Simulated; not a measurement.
The same calculation of C2H10AsBO, SMILES CCO[BH2-][AsH3+] as a Python script and as an input file (unnamed code through its Python package).

`run_energy.py`:
```python
# -*- coding: utf-8 -*-
"""Electronic structure of the C2H10AsBO molecule."""

import dft as az
import numpy as np
import pandas as pd

BASIS = "def2-SVP"
XC = "HF"

GEOMETRY = """
C     2.38690    0.00260   -0.34550
C     0.99470    0.51790   -0.01400
O     0.31260   -0.45560    0.74690
B    -1.08700   -0.02110    1.01410
As   -2.30140   -0.55180   -0.55430
H     2.95090   -0.19830    0.59000
H     2.31400   -0.93550   -0.93590
H     2.93670    0.76130   -0.94160
H     1.10670    1.46450    0.56360
H     0.46920    0.72600   -0.97530
H    -1.16990    1.15450    1.21460
H    -1.47770   -0.57980    1.99050
H    -3.62930   -0.89540    0.19640
H    -1.50830   -1.75740   -1.15670
H    -2.29820    0.76790   -1.39290
"""


def main():
    system = az.Crystal.molecule()
    for line in GEOMETRY.strip().splitlines():
        symbol, *xyz = line.split()
        system = system.atom(symbol, [float(v) for v in xyz])

    model = (
        system.calculation()
        .basis(gaussian=BASIS)
        .functional(XC)
        .scf(lower_state_search="off")
        .forces()
    )
    res = model.run(threads=1)
    rep = res.report

    print(f"E = {rep['free_energy_ev']:.6f} eV = {rep['free_energy_ev'] / 27.211386246:.7f} Ha")
    print("converged:", rep["converged"], " doubts:", rep["published_state_doubts"] or "none")

    field = rep["mean_field"]
    print("<S^2> =", round(abs(field["state"]["spin_squared"]), 4), " relativity:", field["relativity"])
    print("passes:", field["passes"])
    if "symmetry" in field:
        print("occupied orbitals by irrep:", field["symmetry"]["occupied"])

    symbols = [site.symbol for site in system.cartesian_sites]
    print("forces (eV/A)")
    for symbol, f in zip(symbols, rep["forces_ev_ang"]):
        print(f"  {symbol:2s} {f[0]:9.4f} {f[1]:9.4f} {f[2]:9.4f}")

    charges = rep["charge_distribution"]
    table = pd.DataFrame({"atom": symbols, "mulliken": charges["mulliken_charges_e"], "lowdin": charges["lowdin_charges_e"]})
    print(table.round(3).to_string())
    print("dipole (e A):", np.round(charges["dipole_moment_e_ang"], 4) + 0.0)


if __name__ == "__main__":
    main()
```

`python run_energy.py` gives:
```text
E = -65710.673827 eV = -2414.8227229 Ha
converged: True  doubts: none
<S^2> = 0.0  relativity: none
passes: {'evaluations': 10, 'products': 14}
occupied orbitals by irrep: [{'A': 34}, {'A': 34}]
forces (eV/A)
  C     0.3172   -0.0444   -0.1816
  C     0.5271   -0.8193    0.5884
  O    -1.0968    1.7837   -1.1115
  B     2.6589   -0.5553    1.6935
  As    0.7539    0.4213    0.9715
  H    -0.3300    0.0580   -0.6330
  H     0.1654    0.5299    0.3953
  H    -0.1814   -0.4884    0.3129
  H    -0.3847   -0.4777   -0.5077
  H     0.1227    0.1411    0.5205
  H    -0.3781    0.7021   -0.3756
  H    -0.6585   -0.6539    0.2687
  H     0.8014    0.1561   -1.7372
  H    -1.5318    1.0577   -0.1420
  H    -0.7853   -1.8110   -0.0623
   atom  mulliken  lowdin
0     C    -0.056   0.003
1     C     0.261   0.053
2     O    -0.579  -0.006
3     B     0.225  -0.575
4    As     0.196   0.611
5     H     0.044   0.002
6     H     0.023  -0.006
7     H     0.014  -0.005
8     H     0.014  -0.012
9     H    -0.039  -0.032
10    H    -0.140  -0.064
11    H    -0.146  -0.063
12    H     0.060   0.031
13    H     0.068   0.036
14    H     0.055   0.025
dipole (e A): [-0.8283 -0.0781 -0.926 ]
```

`input.yaml`:
```yaml
crystal:
  periodic: [false, false, false]
  atoms:
    - { symbol: C, position_ang: [2.3869, 0.0026, -0.3455] }
    - { symbol: C, position_ang: [0.9947, 0.5179, -0.014] }
    - { symbol: O, position_ang: [0.3126, -0.4556, 0.7469] }
    - { symbol: B, position_ang: [-1.087, -0.0211, 1.0141] }
    - { symbol: As, position_ang: [-2.3014, -0.5518, -0.5543] }
    - { symbol: H, position_ang: [2.9509, -0.1983, 0.59] }
    - { symbol: H, position_ang: [2.314, -0.9355, -0.9359] }
    - { symbol: H, position_ang: [2.9367, 0.7613, -0.9416] }
    - { symbol: H, position_ang: [1.1067, 1.4645, 0.5636] }
    - { symbol: H, position_ang: [0.4692, 0.726, -0.9753] }
    - { symbol: H, position_ang: [-1.1699, 1.1545, 1.2146] }
    - { symbol: H, position_ang: [-1.4777, -0.5798, 1.9905] }
    - { symbol: H, position_ang: [-3.6293, -0.8954, 0.1964] }
    - { symbol: H, position_ang: [-1.5083, -1.7574, -1.1567] }
    - { symbol: H, position_ang: [-2.2982, 0.7679, -1.3929] }
basis:
  gaussian:
    orbitals: def2-SVP
hamiltonian:
  xc: hf
scf:
  lower_state_search: "off"
output:
  forces: true
```

What to keep in mind:
- The settings weren't tested for convergence.
- The geometry is a force-field or estimated start, not a minimum of this method, and the basis set is short of its limit.
- The Löwdin charges here are taken after orthogonalising the functions within each atom; they differ from plain Löwdin charges, and their signs can be unphysical.
- Timing: 2.9 s on 1 thread of AMD EPYC 9R45 (Zen 5), with other jobs on the host, peak memory 0.41 GiB.

(A comment or docstring line of the script was reworded after the run, the code is as it ran; lines on the test bed's own set-up are left out of the output.)
